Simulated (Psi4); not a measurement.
# VOF3 (SMILES [O]=[V]([F])([F])[F]): r2SCAN/def2-SVP

What is the vertical singlet–triplet gap of VOF3 at r2SCAN/def2-SVP? 

The calculation is run with Psi4 1.11.

## 1. Starting point

VOF3: 5 atoms, total charge 0, spin state singlet. SMILES: `[O]=[V]([F])([F])[F]`. Geometry: relaxed at PBE0-D4/def2-TZVP.

Bond lengths: O1–V2 1.541 Å, V2–F3 1.712 Å, V2–F4 1.712 Å, V2–F5 1.712 Å. Angles: O1–V2–F3 108.5°, O1–V2–F4 108.5°, O1–V2–F5 108.5°, F3–V2–F4 110.4°, F3–V2–F5 110.4°, F4–V2–F5 110.4°.

## 2. Energy and gradient at r2SCAN/def2-SVP

run.py reads:

```python
import psi4

psi4.set_memory(1600000000)
psi4.set_num_threads(1)
psi4.set_output_file('f3ov.out', False)

geom = psi4.geometry("""
0 1
O      0.574800    -0.876700     1.160600
V      0.016300    -0.024400     0.004800
F     -1.387400     0.785400     0.556800
F     -0.367300    -1.064100    -1.300000
F      1.213500     1.106100    -0.463600
symmetry c1
no_reorient
no_com
""")

options = {'reference': 'rks', 'puream': True, 'e_convergence': 1e-09, 'd_convergence': 1e-08, 'scf_type': 'pk', 'dft_radial_points': 99, 'dft_spherical_points': 590}
psi4.set_options(options)

result, w = psi4.gradient("r2scan/def2-SVP", return_wfn=True)
print('gradient / Eh bohr^-1')
print(result.np.round(6))
print(f'energy = {w.energy():.10f} Eh')
```

Started as:

```sh
$ python run.py
```

f3ov.out:

```text
[...]
  Running in c1 symmetry.
[...]
  Nuclear repulsion =  344.146384028911825
[...]
  Multiplicity = 1
[...]
  Nalpha       = 29
  Nbeta        = 29
[...]
    Number of basis functions: 87
[...]
   @RKS iter   1: -1318.10937287702245   -6.03324e-01   1.05317e-02 DIIS/ADIIS
[...]
   @RKS iter  13: -1318.38751159509957   -2.04636e-12   4.99140e-09 DIIS
[...]
    Orbital Energies [Eh]
    ---------------------
    Doubly Occupied:
       1A   -196.608551     2A    -24.531267     3A    -24.531226
       4A    -24.531216     5A    -22.297534     6A    -19.038300
       7A    -18.789925     8A    -18.789925     9A    -18.784020
      10A     -2.730573    11A     -1.773121    12A     -1.767893
      13A     -1.767890    14A     -1.133834    15A     -1.124903
      16A     -1.124890    17A     -0.912433    18A     -0.475215
      19A     -0.475203    20A     -0.465322    21A     -0.456405
      22A     -0.456402    23A     -0.433862    24A     -0.418428
      25A     -0.418428    26A     -0.404216    27A     -0.385429
      28A     -0.366017    29A     -0.366014
[...]
  @RKS Final Energy: -1318.38751159509957
   => Energetics <=
    Nuclear Repulsion Energy =            344.1463840289118252
    One-Electron Energy =               -2500.3693904508213564
    Two-Electron Energy =                 922.8316299813932346
    DFT Exchange-Correlation Energy =     -84.9961351545834845
    Empirical Dispersion Energy =           0.0000000000000000
    VV10 Nonlocal Energy =                  0.0000000000000000
    Total Energy =                      -1318.3875115950995678
[...]
 Multipole Moments:
 ------------------------------------------------------------------------------------
     Multipole            Electronic (a.u.)      Nuclear  (a.u.)        Total (a.u.)
 ------------------------------------------------------------------------------------
 L = 1.  Multiply by 2.5417464519 to convert [e a0] to [Debye]
 Dipole X            :         -0.2513198            0.1936969           -0.0576229
 Dipole Y            :          0.3301571           -0.2422629            0.0878942
 Dipole Z            :          2.6509945           -2.7703385           -0.1193440
 Magnitude           :                                                    0.1590244
[...]
  -Total Gradient:
     Atom            X                  Y                   Z
    ------   -----------------  -----------------  -----------------
       1       -0.004861678801     0.007417945137    -0.010057184276
       2        0.004654054589    -0.007089915000     0.009549982485
       3       -0.002294858311     0.001343170949     0.000795472329
       4       -0.000574362541    -0.001642779552    -0.002138572690
       5        0.001967739930     0.001877245072    -0.000880188501
[...]
```

The script printed:

```text
gradient / Eh bohr^-1
[[-0.004862  0.007418 -0.010057]
 [ 0.004654 -0.00709   0.00955 ]
 [-0.002295  0.001343  0.000795]
 [-0.000574 -0.001643 -0.002139]
 [ 0.001968  0.001877 -0.00088 ]]
energy = -1318.3875115951 Eh
```

It took 22 s on 1 thread of Intel Xeon 6975P-C (Granite Rapids), shared host; peak memory 0.96 GiB.

## 3. The triplet, same level

input.json reads:

```json
{
  "schema_name": "qcschema_input",
  "schema_version": 1,
  "molecule": {
    "schema_name": "qcschema_molecule",
    "schema_version": 2,
    "symbols": ["O", "V", "F", "F", "F"],
    "geometry": [1.08621458, -1.65672289, 2.19321614, 0.03080254, -0.04610932, 0.00907069, -2.62180603, 1.4841909, 1.05219951, -0.69409641, -2.01085757, -2.45664396, 2.29318265, 2.09022607, -0.87607703],
    "molecular_charge": 0,
    "molecular_multiplicity": 3,
    "fix_symmetry": "c1",
    "fix_com": true,
    "fix_orientation": true
  },
  "driver": "gradient",
  "model": {
    "method": "r2scan",
    "basis": "def2-SVP"
  },
  "keywords": {
    "reference": "uks",
    "puream": true,
    "e_convergence": 1e-09,
    "d_convergence": 1e-08,
    "scf_type": "pk",
    "dft_radial_points": 99,
    "dft_spherical_points": 590,
    "maxiter": 200,
    "scf_properties": ["WIBERG_LOWDIN_INDICES", "DIPOLE", "MULLIKEN_CHARGES"]
  }
}
```

Started as:

```sh
$ psi4 --qcschema input.json -n 1 --memory 1600MB
```

stdout (excerpt; [...] marks lines left out):

```text
[...]
  Running in c1 symmetry.
[...]
  Nuclear repulsion =  344.146384054209477
[...]
  Multiplicity = 3
[...]
  Nalpha       = 30
  Nbeta        = 28
[...]
    Number of basis functions: 87
[...]
   @UKS iter   1: -1318.07455792546307   -5.68510e-01   6.86188e-03 DIIS/ADIIS
[...]
   @UKS iter  44: -1318.22758120039339   -4.09273e-12   4.82493e-09 DIIS
[...]
   @S^2 Observed:                2.005405302E+00
[...]
  @UKS Final Energy: -1318.22758120039339
   => Energetics <=
    Nuclear Repulsion Energy =            344.1463840542094772
    One-Electron Energy =               -2501.9324530345797939
    Two-Electron Energy =                 924.7198992129729049
    DFT Exchange-Correlation Energy =     -85.1614114329961609
    Empirical Dispersion Energy =           0.0000000000000000
    VV10 Nonlocal Energy =                  0.0000000000000000
    Total Energy =                      -1318.2275812003933879
[...]
 Multipole Moments:
 ------------------------------------------------------------------------------------
     Multipole            Electronic (a.u.)      Nuclear  (a.u.)        Total (a.u.)
 ------------------------------------------------------------------------------------
 L = 1.  Multiply by 2.5417464519 to convert [e a0] to [Debye]
 Dipole X            :          0.0676011            0.1936969            0.2612981
 Dipole Y            :          0.0024593           -0.2422629           -0.2398036
 Dipole Z            :          2.9274556           -2.7703383            0.1571172
 Magnitude           :                                                    0.3879024
[...]
  Mulliken Charges: (a.u.)
   Center  Symbol    Alpha    Beta     Spin     Total
       1     O     4.53467  3.66741  0.86726 -0.20208
       2     V    11.30729 10.42954  0.87775  1.26318
       3     F     4.70257  4.68013  0.02244 -0.38270
[...]
  -Total Gradient:
     Atom            X                  Y                   Z
    ------   -----------------  -----------------  -----------------
       1       -0.075214238399     0.119775252573    -0.168199404655
       2        0.068031049572    -0.111657279681     0.159967803005
       3        0.015684689339    -0.007058329660    -0.011194125763
       4        0.004106286186     0.011008191398     0.013608170905
       5       -0.012431888095    -0.011757641612     0.004790349261
[...]
```

The result, in JSON:

```text
{
 "driver": "gradient",
 "model": {
  "method": "r2scan",
  "basis": "def2-SVP"
 },
 "success": true,
 "return_result": [-0.07521423839906838, 0.11977525257300697, -0.16819940465492614, 0.06803104957154549, -0.111657279681303, 0.1599678030054555, 0.015684689338895635, -0.007058329660214177, -0.011194125763411195, 0.0041062861860728175, 0.011008191398244452, 0.01360817090461175, -0.012431888094743895, -0.011757641612052894, 0.0047903492612046475],
 "properties": {
  "calcinfo_nbasis": 87,
  "calcinfo_nmo": 87,
  "calcinfo_nalpha": 30,
  "calcinfo_nbeta": 28,
  "calcinfo_natom": 5,
  "nuclear_repulsion_energy": 344.1463840542095,
  "return_energy": -1318.2275812003934,
  "return_gradient": [-0.07521423839906838, 0.11977525257300697, -0.16819940465492614, 0.06803104957154549, -0.111657279681303, 0.1599678030054555, 0.015684689338895635, -0.007058329660214177, -0.011194125763411195, 0.0041062861860728175, 0.011008191398244452, 0.01360817090461175, -0.012431888094743895, -0.011757641612052894, 0.0047903492612046475],
  "scf_one_electron_energy": -2501.93245303458,
  "scf_two_electron_energy": 924.7198992129729,
  "scf_xc_energy": -85.16141143299616,
  "scf_dipole_moment": [0.2612980593373176, -0.23980359102128057, 0.1571172204018736],
  "scf_total_energy": -1318.2275812003934,
  "scf_total_gradient": [-0.07521423839906838, 0.11977525257300697, -0.16819940465492614, 0.06803104957154549, -0.111657279681303, 0.1599678030054555, 0.015684689338895635, -0.007058329660214177, -0.011194125763411195, 0.0041062861860728175, 0.011008191398244452, 0.01360817090461175, -0.012431888094743895, -0.011757641612052894, 0.0047903492612046475],
  "scf_iterations": 44
 }
}
```

Run time: 77 s. Hardware: 1 thread of Intel Xeon 6975P-C (Granite Rapids), shared host; peak memory 0.97 GiB.

## 4. Summary of results

Level: r2SCAN/def2-SVP.

```
                                        quantity           value
                           singlet: total energy  -1318.38751 Eh
                          singlet: dipole moment          0.40 D
                            singlet: HOMO energy        -9.96 eV
                            singlet: LUMO energy        -4.99 eV
                          singlet: HOMO–LUMO gap         4.97 eV
                           triplet: total energy  -1318.22758 Eh
                          triplet: dipole moment          0.99 D
     triplet: HOMO energy (highest over α and β)        -5.13 eV
                                   triplet: ⟨S²⟩           2.005
               triplet: largest force on an atom     11.300 eV/Å
vertical energy of the triplet above the singlet        4.352 eV
```

What this shows: At this shape the triplet lies 4.35 eV (100 kcal/mol) above the singlet.
